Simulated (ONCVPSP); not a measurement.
**Re: generating and testing an ONCV potential**

Do these settings give a usable potential? It is generated, then checked for transferability, scattering, ghosts and hardness.

Method: ONCVPSP 4.0.1, LDA (Perdew-Wang 92), scalar-relativistic.

### Step 1. Starting point

The settings as typed:

```
element                 : rhenium (Re, Z = 75)
type                    : optimised norm-conserving Vanderbilt (ONCV)
frozen core             : [Kr] 4d10 4f14 5s2
valence charge          : 13
reference configuration : 5p6 5d5 6s2
partial waves           : 6s: rc 2.50 bohr, ncon 3, nbas 7, qcut 2.4 1/bohr, 2 projectors, debl 1.6 Ha; 5p: rc 1.95 bohr, ncon 4, nbas 8, qcut 5.6 1/bohr, 2 projectors, debl 1.3 Ha; 5d: rc 1.55 bohr, ncon 5, nbas 8, qcut 7.4 1/bohr, 2 projectors, debl 3.9 Ha
local potential         : polynomial inside 1.10 bohr (lpopt 5, dvloc0 3 Ha)
core correction         : Teter function, fcfact 1.75, rcfact 1.4
```

### Step 2. Generation

Input file Re.dat:

```
# ATOM AND REFERENCE CONFIGURATION
# atsym  z   nc   nv     iexc    psfile
  Re 75.00   11    3  -001012      upf
#
#   n    l    f
    1    0    2.00
    2    0    2.00
    2    1    6.00
    3    0    2.00
    3    1    6.00
    3    2   10.00
    4    0    2.00
    4    1    6.00
    4    2   10.00
    4    3   14.00
    5    0    2.00
    5    1    6.00
    5    2    5.00
    6    0    2.00
#
# PSEUDOPOTENTIAL AND OPTIMIZATION
# lmax
    2
#
#   l,   rc,      ep,       ncon, nbas, qcut
    0    2.50    0.00    3    7    2.40
    1    1.95    0.00    4    8    5.60
    2    1.55    0.00    5    8    7.40
#
# LOCAL POTENTIAL
# lloc, lpopt,  rc(5),   dvloc0
    4    5    1.10    3.00
#
# VANDERBILT-KLEINMAN-BYLANDER PROJECTORs
# l, nproj, debl
    0    2    1.60
    1    2    1.30
    2    2    3.90
#
# MODEL CORE CHARGE
# icmod, fcfact, rcfact
    3    1.75    1.40
#
# LOG DERIVATIVE ANALYSIS
# epsh1, epsh2, depsh
   -3.00    5.00    0.02
#
# OUTPUT GRID
# rlmax, drl
    6.00    0.01
#
# TEST CONFIGURATIONS
# ncnf
    4
# nvcnf
#   n    l    f
    3
    5    1    6.00
    5    2    5.00
    6    0    1.00
#
    3
    5    1    6.00
    5    2    5.00
    6    0    0.00
#
    3
    5    1    6.00
    5    2    4.00
    6    0    0.00
#
    4
    5    1    6.00
    5    2    4.00
    6    0    2.00
    6    1    1.00
#
```

Launch:

```bash
$ oncvpsp.x < Re.dat > Re.out
```

Output in Re.out (without the consistency checks and plot data):

```text
ONCVPSP  (Optimized Norm-Conservinng Vanderbilt PSeudopotential)
scalar-relativistic version 4.0.1

#   n    l    f        energy (Ha)
    1    0    2.00    -2.6315399E+03
    2    0    2.00    -4.5630291E+02
    2    1    6.00    -3.9834090E+02
    3    0    2.00    -1.0562502E+02
    3    1    6.00    -8.8537637E+01
    3    2   10.00    -6.9139368E+01
    4    0    2.00    -2.2017521E+01
    4    1    6.00    -1.6410783E+01
    4    2   10.00    -9.3774643E+00
    4    3   14.00    -1.5652991E+00
    5    0    2.00    -3.1423673E+00
    5    1    6.00    -1.7349986E+00
    5    2    5.00    -2.0471244E-01
    6    0    2.00    -2.2617256E-01

Reference configufation results
  iterations    27
  all-electron total energy (Ha)   -1.66826024D+04

Begin loop to  construct optimized pseudo wave functions
and semi-local pseudopoentials for all angular momenta

   Wellstate for l =  0  n =  8
     eigenvalue =   1.3738
     asymptotic potential =   1.8738
     half-point radius =  5.2657

Calculating optimized projector #   1

 for l=   0

    Fraction of norm inside rc  0.338142
    Optimizing pswf for qcut=   2.41 a_B^-1,  ecut=   2.89 Ha
    Residual kinetic energy error=  2.22D-03 Ha

    Energy error per electron        Cutoff
         Ha          eV             Ha
         0.01000     0.27211        2.06
         0.00100     0.02721        4.71
         0.00010     0.00272       19.93
         0.00001     0.00027       35.21

Calculating optimized projector #   2

 for l=   0

    Fraction of norm inside rc  0.133161
    Optimizing pswf for qcut=   2.41 a_B^-1,  ecut=   2.89 Ha
    Residual kinetic energy error=  5.20D-02 Ha

    Energy error per electron        Cutoff
         Ha          eV             Ha
         0.01000     0.27211        4.14
         0.00100     0.02721       11.34
         0.00010     0.00272       24.11
         0.00001     0.00027       28.37

WARNING wellstate: negative energy specified for n= 6 l=  1
WARNING scattering state with energy  0.25000000
WARNING will be used for the first projector

   Wellstate for l =  1  n =  6
     eigenvalue =   0.2500
     asymptotic potential =   0.7500
     half-point radius =  3.3819

Calculating optimized projector #   1

 for l=   1

    Fraction of norm inside rc  0.944276
    Optimizing pswf for qcut=   5.61 a_B^-1,  ecut=  15.71 Ha
    Residual kinetic energy error=  1.41D-05 Ha

    Energy error per electron        Cutoff
         Ha          eV             Ha
         0.01000     0.27211        9.63
         0.00100     0.02721       12.15
         0.00010     0.00272       14.09
         0.00001     0.00027       17.23

Calculating optimized projector #   2

 for l=   1

    Fraction of norm inside rc  0.123811
    Optimizing pswf for qcut=   5.61 a_B^-1,  ecut=  15.71 Ha
    Residual kinetic energy error=  2.27D-05 Ha

    Energy error per electron        Cutoff
         Ha          eV             Ha
         0.01000     0.27211        8.43
         0.00100     0.02721       10.96
         0.00010     0.00272       13.36
         0.00001     0.00027       34.11

   Wellstate for l =  2  n =  7
     eigenvalue =   3.6953
     asymptotic potential =   4.1953
     half-point radius =  2.9589

Calculating optimized projector #   1

 for l=   2

    Fraction of norm inside rc  0.388650
    Optimizing pswf for qcut=   7.39 a_B^-1,  ecut=  27.29 Ha
    Residual kinetic energy error=  7.26D-05 Ha

    Energy error per electron        Cutoff
         Ha          eV             Ha
         0.01000     0.27211       11.54
         0.00100     0.02721       15.12
         0.00010     0.00272       24.80
         0.00001     0.00027       79.39

Calculating optimized projector #   2

 for l=   2

    Fraction of norm inside rc  0.097714
    Optimizing pswf for qcut=   7.39 a_B^-1,  ecut=  27.29 Ha
    Residual kinetic energy error=  1.27D-04 Ha

    Energy error per electron        Cutoff
         Ha          eV             Ha
         0.01000     0.27211       13.85
         0.00100     0.02721       17.80
         0.00010     0.00272       30.08
         0.00001     0.00027      111.48

Construct Vanderbilt / Kleinmman-Bylander projectors

B matrix Hermiticity error, ll=   0
   1   2   -8.7402E-05

  Orthonormal projector coefficients  8.4299E+00  9.6505E-01

B matrix Hermiticity error, ll=   1
   1   2    2.9586E-04

  Orthonormal projector coefficients  7.0338E+00  8.8702E-01

B matrix Hermiticity error, ll=   2
   1   2   -4.4798E-04

  Orthonormal projector coefficients  5.5911E+00  8.1592E-01

Model core correction analysis
  based on d2Exc/dn_idn_j

d2excae - all-electron derivatives

   -2.292438D-02   -1.416681D-02   -3.103195D-03
   -1.416682D-02   -1.654091D-02   -1.155250D-02
   -3.103108D-03   -1.155108D-02   -2.140155D-02

d2excps - pseudofunction derivatives with no core correction

   -3.807582D-02   -1.927858D-02   -4.046330D-03
   -1.927906D-02   -1.929482D-02   -1.251918D-02
   -4.046320D-03   -1.251780D-02   -2.156468D-02

rms 2nd derivative error    5.706624E-03

rmatch, rhocmatch    1.0221    7.8375

Teter function model core charge with specified parameters

d2excps - pseudofunction derivatives with core correction

   -3.050923D-02   -1.691062D-02   -3.803164D-03
   -1.691075D-02   -1.821834D-02   -1.237840D-02
   -3.803114D-03   -1.237701D-02   -2.153744D-02

rms 2nd derivative error    2.939464E-03

Pseudoatom total energy  -55.278365

Diagnostic tests using Vanderbilt-Kleinman-Bylander pseudopotentials
  1 or more projectors used as specified by nproj input data

   l    rcore       rmatch      e in        delta e   norm test  slope test

   0   2.5071214   2.5832430  -0.2261726   0.0000324   1.0000681   1.0046136
   0   2.5071214   2.5832430   1.3738274  -0.0000106   1.0002899   1.0002899

   1   1.9501148   2.0093245  -1.7349986   0.0000008   1.0001628   1.0001620
   1   1.9501148   2.0093245   0.2500000   0.0000144   1.0002419   1.0002419

   2   1.5535918   1.6007622  -0.2047124   0.0000059   1.0000712   1.0000925
   2   1.5535918   1.6007622   3.6952876   0.0000571   1.0004774   1.0004774

 Testing for bound ghosts
   n   l    E NL Schr. Eq   E Basis Diag.   E Cutoff

       0                       -5.759568     29.67  WARNING - GHOST(-)
   1   0       -0.226140       -0.223923     29.67

   2   1       -1.734998       -1.734994     80.11

   3   2       -0.204707       -0.192223    142.33

 Testing for highly-localized positive-energy ghosts
       l    <radius>/rc     E Basis Diag.   E Cutoff

       0        0.899221        2.843613     29.67  WARNING - GHOST(+)

Test configuration 0

   n   l     f        eae           eps        diff
   1   0  2.0000-2631.53986950
   2   0  2.0000 -456.30290666
   2   1  6.0000 -398.34090287
   3   0  2.0000 -105.62502187
   3   1  6.0000  -88.53763731
   3   2 10.0000  -69.13936843
   4   0  2.0000  -22.01752070
   4   1  6.0000  -16.41078322
   4   2 10.0000   -9.37746428
   4   3 14.0000   -1.56529910
   5   0  2.0000   -3.14236727
   5   1  6.0000   -1.73499862   -1.73499783    7.88D-07
   5   2  5.0000   -0.20471244   -0.20470655    5.89D-06
   6   0  2.0000   -0.22617256   -0.22614020    3.24D-05

    Total energies and differences
      AE_ref= -1.66826024D+04  AE_tst= -1.66826024D+04  dif=  0.00D+00
      PS_ref= -5.52783649D+01  PS_tst= -5.52783649D+01  dif=  1.42D-14
      PSP excitation error= -1.42D-14

Test configuration 1

   n   l     f        eae           eps        diff
   1   0  2.0000-2631.82983985
   2   0  2.0000 -456.59081966
   2   1  6.0000 -398.62888539
   3   0  2.0000 -105.91323188
   3   1  6.0000  -88.82584800
   3   2 10.0000  -69.42741595
   4   0  2.0000  -22.30585992
   4   1  6.0000  -16.69910174
   4   2 10.0000   -9.66569605
   4   3 14.0000   -1.85350065
   5   0  2.0000   -3.43071725
   5   1  6.0000   -2.02387899   -2.02168476    2.19D-03
   5   2  5.0000   -0.48535890   -0.48497835    3.81D-04
   6   0  1.0000   -0.47751631   -0.47779534   -2.79D-04

    Total energies and differences
      AE_ref= -1.66826024D+04  AE_tst= -1.66822530D+04  dif=  3.49D-01
      PS_ref= -5.52783649D+01  PS_tst= -5.49287239D+01  dif=  3.50D-01
      PSP excitation error= -2.27D-04

Test configuration 2

   n   l     f        eae           eps        diff
   1   0  2.0000-2632.16025490
   2   0  2.0000 -456.91843432
   2   1  6.0000 -398.95660407
   3   0  2.0000 -106.24090346
   3   1  6.0000  -89.15352223
   3   2 10.0000  -69.75492045
   4   0  2.0000  -22.63359971
   4   1  6.0000  -17.02681181
   4   2 10.0000   -9.99328217
   4   3 14.0000   -2.18090058
   5   0  2.0000   -3.75745184
   5   1  6.0000   -2.35028349   -2.34529360    4.99D-03
   5   2  5.0000   -0.79843369   -0.79756469    8.69D-04

    Total energies and differences
      AE_ref= -1.66826024D+04  AE_tst= -1.66816403D+04  dif=  9.62D-01
      PS_ref= -5.52783649D+01  PS_tst= -5.43153349D+01  dif=  9.63D-01
      PSP excitation error= -9.49D-04

Test configuration 3

   n   l     f        eae           eps        diff
   1   0  2.0000-2632.65346395
   2   0  2.0000 -457.41342268
   2   1  6.0000 -399.45159152
   3   0  2.0000 -106.73304269
   3   1  6.0000  -89.64567313
   3   2 10.0000  -70.24760405
   4   0  2.0000  -23.12502419
   4   1  6.0000  -17.51826933
   4   2 10.0000  -10.48479333
   4   3 14.0000   -2.67128374
   5   0  2.0000   -4.24066860
   5   1  6.0000   -2.82373108   -2.81992338    3.81D-03
   5   2  4.0000   -1.22681598   -1.22567267    1.14D-03

    Total energies and differences
      AE_ref= -1.66826024D+04  AE_tst= -1.66806317D+04  dif=  1.97D+00
      PS_ref= -5.52783649D+01  PS_tst= -5.33075931D+01  dif=  1.97D+00
      PSP excitation error= -8.47D-05

Test configuration 4

   n   l     f        eae           eps        diff
   1   0  2.0000-2631.69545125
   2   0  2.0000 -456.46198733
   2   1  6.0000 -398.49981927
   3   0  2.0000 -105.78271142
   3   1  6.0000  -88.69531967
   3   2 10.0000  -69.29747976
   4   0  2.0000  -22.17500265
   4   1  6.0000  -16.56832779
   4   2 10.0000   -9.53516251
   4   3 14.0000   -1.72251706
   5   0  2.0000   -3.29605754
   5   1  6.0000   -1.88224463   -1.88339031   -1.15D-03
   5   2  4.0000   -0.31961072   -0.31976302   -1.52D-04
   6   0  2.0000   -0.29272967   -0.29233814    3.92D-04
   6   1  1.0000   -0.09316326   -0.09319741   -3.41D-05

    Total energies and differences
      AE_ref= -1.66826024D+04  AE_tst= -1.66824140D+04  dif=  1.88D-01
      PS_ref= -5.52783649D+01  PS_tst= -5.50900475D+01  dif=  1.88D-01
      PSP excitation error=  3.52D-05
```

It took 7.2 s on 1 thread of Intel Xeon Platinum 8259CL at 2.50GHz, shared host.

The projector energies used in the p channel were -1.735, 0.250 Ha; the program set a typed value aside.

Partial waves on a coarse radial grid (AE all-electron, PS pseudo):

```csv
r (bohr),5d AE,5d PS
0.125,0.2251,0.0029
0.250,-0.1461,0.0222
0.375,-0.3489,0.0710
0.500,-0.2297,0.1533
0.625,0.0175,0.2626
0.750,0.2659,0.3868
0.875,0.4669,0.5118
1.000,0.6103,0.6220
1.125,0.7023,0.7043
1.250,0.7530,0.7533
1.375,0.7731,0.7731
1.500,0.7713,0.7712
1.625,0.7543,0.7543
1.750,0.7275,0.7275
1.875,0.6946,0.6945
2.000,0.6581,0.6581
2.125,0.6201,0.6201
2.250,0.5818,0.5817
2.375,0.5440,0.5440
2.500,0.5074,0.5074
2.625,0.4723,0.4723
2.750,0.4390,0.4389
2.875,0.4074,0.4074
3.000,0.3777,0.3777
3.125,0.3499,0.3499
3.250,0.3239,0.3238
```

Densities times 4π (e/bohr³); a dash where the program caps the true core:

| r (bohr) | pseudo valence | true core | model core |
| --- | --- | --- | --- |
| 0.125 | 0.5596 | – | 13.39 |
| 0.375 | 4.082 | – | 11.02 |
| 0.625 | 7.763 | – | 7.416 |
| 0.875 | 8.589 | 18.76 | 4.008 |
| 1.125 | 6.695 | 4.45 | 1.687 |
| 1.375 | 4.075 | 1.191 | 0.522 |
| 1.625 | 2.209 | 0.324 | 0.1053 |
| 1.875 | 1.211 | 0.0882 | 0.009877 |
| 2.125 | 0.7183 | 0.02421 | 1.706e-05 |
| 2.375 | 0.4571 | 0.006739 | 0.0002902 |
| 2.625 | 0.301 | 0.001916 | 8.845e-05 |
| 2.875 | 0.2024 | 0.0005575 | 1.775e-07 |
| 3.125 | 0.1375 | 0.0001666 | 1.308e-05 |

### Step 3. Transferability, from the output's test configurations

Energies count from the reference configuration 5p6 5d5 6s2; the error is all-electron less pseudo.

| valence configuration | charge | ΔE all-electron (eV) | error AE − PS (meV) |
| --- | --- | --- | --- |
| 5p6 5d5 6s1 | +1 | 9.508 | -6.2 |
| 5p6 5d5 6s0 | +2 | 26.180 | -26 |
| 5p6 5d4 6s0 | +3 | 53.625 | -2.3 |
| 5p6 5d4 6s2 6p1 | 0 | 5.125 | +1.0 |

### Step 4. Logarithmic derivatives

Taken from the files of the generation run. The phase is arctan(r·R′/R) of the radial function R, unwrapped, with energies in Ha. A pole is an energy at which the radial function vanishes at the test radius. The pseudo phase is shifted by a multiple of π to meet the all-electron one at the reference energy. Levels narrower than the energy grid can be missing from the poles. The last column is the largest difference on the grid between −0.5 and +0.5 Ha.

```tsv
channel	radius (bohr)	reference (Ha)	poles AE	poles PS	window around the reference with phases within 0.05 rad (Ha)	largest difference near zero (rad)
s	2.54	-0.23	1.16	1.16, 2.78	below 2.3	0.001
p	1.97	-1.73	-1.43	-1.43, 4.77	the whole range	0.000
d	1.57	-0.20	2.25	2.25	the whole range	0.000
```

Phases (rad) along the scan:

```csv
E (Ha),s AE,s PS,d AE,d PS
-2.98,1.383,1.353,1.132,1.131
-2.54,1.334,1.325,1.056,1.055
-2.10,1.288,1.283,0.939,0.938
-1.66,1.219,1.214,0.738,0.737
-1.22,1.083,1.079,0.366,0.365
-0.78,0.709,0.705,-0.238,-0.239
-0.34,-0.483,-0.483,-0.794,-0.794
0.10,-1.213,-1.214,-1.113,-1.113
0.54,-1.433,-1.433,-1.289,-1.289
0.98,-1.539,-1.539,-1.398,-1.398
1.42,-1.613,-1.613,-1.473,-1.473
1.86,-1.686,-1.688,-1.529,-1.529
2.30,-1.786,-1.827,-1.576,-1.576
2.74,-1.999,-4.650,-1.618,-1.618
3.18,-2.906,-5.018,-1.658,-1.658
3.62,-4.175,-5.686,-1.699,-1.699
4.06,-4.458,-7.161,-1.746,-1.746
4.50,-4.562,-7.545,-1.803,-1.803
4.94,-4.618,-7.670,-1.879,-1.880
```

### Step 5. Convergence and ghost test

From the same output: the cutoffs (Ha) at which the residual kinetic energy of the hardest occupied pseudo-wave falls to 1 and 0.1 mHa per electron are 15 Ha and 25 Ha.

The program's own ghost test: GHOST(-) flagged for s at -156.7 eV; GHOST(+) flagged for s at 77.4 eV.

Cutoff (Ha) at which the first wave of each channel reaches a given error (Ha per electron):

| error | s | p | d |
| --- | --- | --- | --- |
| 1.0e-02 | 2.1 | 9.6 | 11.5 |
| 3.2e-03 | 2.7 | 10.9 | 13.4 |
| 1.0e-03 | 4.7 | 12.2 | 15.1 |
| 3.2e-04 | 12.0 | 13.1 | 17.0 |
| 1.0e-04 | 19.9 | 14.1 | 24.8 |
| 3.2e-05 | 24.2 | 15.1 | 46.9 |
| 1.0e-05 | 35.2 | 17.2 | 79.4 |

### Step 6. What came out

| quantity | value |
| --- | --- |
| cutoffs for 1 and 0.1 mHa per electron, occupied waves | 15 Ha and 25 Ha |
| bound ghosts | s at -156.73 eV |
| GHOST(+) flags | s at 77 eV |
| largest test error (AE − PS) | -26 meV, for 5p6 5d5 6s0 |
| largest phase difference near zero energy, channels read | 0.001 rad |
| rms error of d²Exc/dn², without and with the model core | 5.71 and 2.94 mHa |
| projector energies reset by the program | p: -1.735, 0.250 Ha |

**Reading.** A bound ghost (s) makes it unfit for use: electrons can fall into a state that the atom doesn't have. By total energies transferability is fair: the largest error is 26 meV on 26.2 eV, for 5p6 5d5 6s0. It counts as soft on the atom at that tolerance, with 15 Ha needed at the looser tolerance. At the looser tolerance the 5d wave is the slowest; 5p needs 12 Ha. Near zero energy the phases of the channels with partial waves agree within 0.001 rad. The program also flags highly localised states, GHOST(+) (s). Note that the frozen 4f shell (-43 eV) lies hardly deeper, if at all, than the valence 5p shell (-47 eV). These are tests on the free atom; a crystal test is still owed.
